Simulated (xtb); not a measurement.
**CH6GeSi (SMILES [CH2]1[SiH2][GeH2]1) at GFN2-xTB**

Aim: the vertical ionisation energy of CH6GeSi at GFN2-xTB, from 2 runs. 

The results are computed with xtb 6.7.1.

7 further runs of the same task are left out: 7 set aside as unsound or not needed.

## (1) The molecule

CH6GeSi: 9 atoms, total charge 0, spin state singlet. As SMILES, `[CH2]1[SiH2][GeH2]1`. The coordinates come from a PBE0-D4/def2-TZVP relaxation.

Bond lengths: C1–Si2 1.880 Å, C1–Ge3 2.007 Å, Si2–Ge3 2.297 Å, C1–H4 1.087 Å, C1–H5 1.087 Å, Si2–H6 1.482 Å, Si2–H7 1.482 Å, Ge3–H8 1.529 Å, Ge3–H9 1.529 Å. Some angles: C1–Si2–Ge3 56.4°, Si2–C1–Ge3 72.4°, C1–Ge3–Si2 51.3°, C1–Si2–H6 117.1°, C1–Si2–H7 117.1°, Ge3–Si2–H6 121.0°, Ge3–Si2–H7 120.9°, Si2–C1–H4 117.9°, Si2–C1–H5 117.9°, Ge3–C1–H4 115.8°.

## (2) Energy and forces at GFN2-xTB

File .CHRG:

```
0
```

File .UHF:

```
0
```

File start.xyz:

```xyz
9

C     -0.72670000     0.08210000    -0.69370000
Si     0.88750000     0.87950000    -0.15140000
Ge    -0.04070000    -0.94810000     0.88570000
H     -1.64750000     0.63660000    -0.53290000
H     -0.73760000    -0.45330000    -1.63950000
H      0.80210000     2.22730000     0.45890000
H      2.05040000     0.73140000    -1.05800000
H      0.39940000    -2.37750000     0.56860000
H     -0.89840000    -0.82430000     2.14530000
```

Command:

```sh
$ xtb start.xyz --grad > out.txt
```

Output:

```text
* xtb version 6.7.1
[...]
          :  # basis functions                  30          :
[...]
          :  # electrons                        18          :
[...]
          :  Hamiltonian                  GFN2-xTB          :
[...]
          :  net charge                          0          :
          :  unpaired electrons                  0          :
[...]
   *** convergence criteria satisfied after 13 iterations ***
[...]
         ::                     SUMMARY                     ::
         :::::::::::::::::::::::::::::::::::::::::::::::::::::
         :: total energy              -8.775469761786 Eh    ::
         :: gradient norm              0.035156020538 Eh/a0 ::
         :: HOMO-LUMO gap              3.394024720103 eV    ::
         ::.................................................::
         :: SCC energy                -8.861756707275 Eh    ::
         :: -> isotropic ES            0.012304401145 Eh    ::
         :: -> anisotropic ES          0.001096039083 Eh    ::
         :: -> anisotropic XC          0.005632746145 Eh    ::
         :: -> dispersion             -0.004926737617 Eh    ::
         :: repulsion energy           0.086286945489 Eh    ::
         :: add. restraining           0.000000000000 Eh    ::
         :: total charge               0.000000000000 e     ::
         :::::::::::::::::::::::::::::::::::::::::::::::::::::
[...]
         9        2.0000           -0.3381473              -9.2015 (HOMO)
        10                         -0.2134192              -5.8074 (LUMO)
[...]
     #   Z          covCN         q      C6AA      α(0)
     1   6 C        3.607    -0.208    25.266     7.263
     2  14 Si       3.647     0.408    99.847    19.160
     3  32 Ge       3.685     0.013   171.830    23.540
     4   1 H        0.925     0.016     2.794     2.614
     5   1 H        0.925     0.016     2.794     2.614
     6   1 H        0.913    -0.104     5.702     3.735
     7   1 H        0.913    -0.104     5.702     3.735
     8   1 H        0.930    -0.018     3.394     2.881
     9   1 H        0.930    -0.018     3.394     2.881
[...]
molecular dipole:
                 x           y           z       tot (Debye)
 q only:        0.355       0.159       0.136
   full:        0.172       0.278      -0.132       0.898
molecular quadrupole (traceless):
[...]
          | TOTAL ENERGY               -8.775469761786 Eh   |
          | GRADIENT NORM               0.035156020538 Eh/α |
          | HOMO-LUMO GAP               3.394024720103 eV   |
           -------------------------------------------------
[...]
```

Standard error:

```text
normal termination of xtb
```

Wall time 0.03 s (1 thread of Intel Xeon 6975P-C (Granite Rapids), shared host).

## (3) The doublet cation, same level

File detailed.inp:

```
$chrg 1
$spin 1
$end
```

File in.coord:

```
$coord angs
    -0.7267000     0.0821000    -0.6937000  C
     0.8875000     0.8795000    -0.1514000  Si
    -0.0407000    -0.9481000     0.8857000  Ge
    -1.6475000     0.6366000    -0.5329000  H
    -0.7376000    -0.4533000    -1.6395000  H
     0.8021000     2.2273000     0.4589000  H
     2.0504000     0.7314000    -1.0580000  H
     0.3994000    -2.3775000     0.5686000  H
    -0.8984000    -0.8243000     2.1453000  H
$end
```

Command:

```sh
$ xtb in.coord -I detailed.inp --gfn2 --grad > xtb.out 2> xtb.err
```

Output:

```text
* xtb version 6.7.1
[...]
          :  # basis functions                  30          :
[...]
          :  # electrons                        17          :
[...]
          :  Hamiltonian                  GFN2-xTB          :
[...]
          :  net charge                          1          :
          :  unpaired electrons                  1          :
[...]
   *** convergence criteria satisfied after 14 iterations ***
[...]
         ::                     SUMMARY                     ::
         :::::::::::::::::::::::::::::::::::::::::::::::::::::
         :: total energy              -8.330735730854 Eh    ::
         :: gradient norm              0.082864578849 Eh/a0 ::
         :: HOMO-LUMO gap              3.424724333722 eV    ::
         ::.................................................::
         :: SCC energy                -8.417022676343 Eh    ::
         :: -> isotropic ES            0.101938303436 Eh    ::
         :: -> anisotropic ES         -0.008049535327 Eh    ::
         :: -> anisotropic XC          0.003900459464 Eh    ::
         :: -> dispersion             -0.003714870431 Eh    ::
         :: repulsion energy           0.086286945489 Eh    ::
         :: add. restraining           0.000000000000 Eh    ::
         :: total charge               1.000000000000 e     ::
         :::::::::::::::::::::::::::::::::::::::::::::::::::::
[...]
         9        1.0000           -0.5517994             -15.0152 (HOMO)
        10                         -0.4259431             -11.5905 (LUMO)
[...]
     #   Z          covCN         q      C6AA      α(0)
     1   6 C        3.607    -0.200    25.082     7.236
     2  14 Si       3.647     0.537    96.650    18.850
     3  32 Ge       3.685     0.152   168.829    23.333
     4   1 H        0.925     0.130     1.532     1.936
     5   1 H        0.925     0.130     1.532     1.935
     6   1 H        0.913     0.028     2.611     2.527
     7   1 H        0.913     0.028     2.611     2.527
     8   1 H        0.930     0.097     1.812     2.105
     9   1 H        0.930     0.097     1.811     2.105
[...]
molecular dipole:
                 x           y           z       tot (Debye)
 q only:        0.637       0.207       0.292
   full:        0.772       0.093       0.515       2.371
molecular quadrupole (traceless):
[...]
          | TOTAL ENERGY               -8.330735730854 Eh   |
          | GRADIENT NORM               0.082864578849 Eh/α |
          | HOMO-LUMO GAP               3.424724333722 eV   |
           -------------------------------------------------
[...]
```

Standard error:

```text
normal termination of xtb
```

It took 0.03 s on 1 thread of Intel Xeon 6975P-C (Granite Rapids), shared host.

## (4) Results

At GFN2-xTB:

| quantity | value |
| --- | --- |
| singlet CH6GeSi: total energy | -8.77547 Eh |
| singlet CH6GeSi: dipole moment | 0.90 D |
| singlet CH6GeSi: HOMO energy | -9.20 eV |
| singlet CH6GeSi: LUMO energy | -5.81 eV |
| singlet CH6GeSi: HOMO–LUMO gap | 3.39 eV |
| singlet CH6GeSi: dispersion energy | -12.94 kJ/mol |
| singlet CH6GeSi: largest force on an atom | 0.962 eV/Å |
| singlet CH6GeSi: mean polarisability (D4 model) | 68.4 bohr³ |
| doublet cation: total energy | -8.33074 Eh |
| doublet cation: HOMO energy (partly filled) | -15.02 eV |
| doublet cation: LUMO energy | -11.59 eV |
| doublet cation: dispersion energy | -9.75 kJ/mol |
| doublet cation: largest force on an atom | 3.335 eV/Å |
| doublet cation: mean polarisability (D4 model) | 62.6 bohr³ |
| vertical ionisation energy (to the doublet cation) | 12.102 eV |

In words: Removing an electron at fixed nuclei costs 12.10 eV (1168 kJ/mol). The largest force (singlet CH6GeSi) is 0.96 eV/Å: the shape isn't a stationary point for this species at this level. xTB total energies overstate such differences by several eV unless an empirical shift is taken off; none is applied here. Mulliken charges (singlet CH6GeSi) run from -0.21 on C1 to +0.41 on Si2.
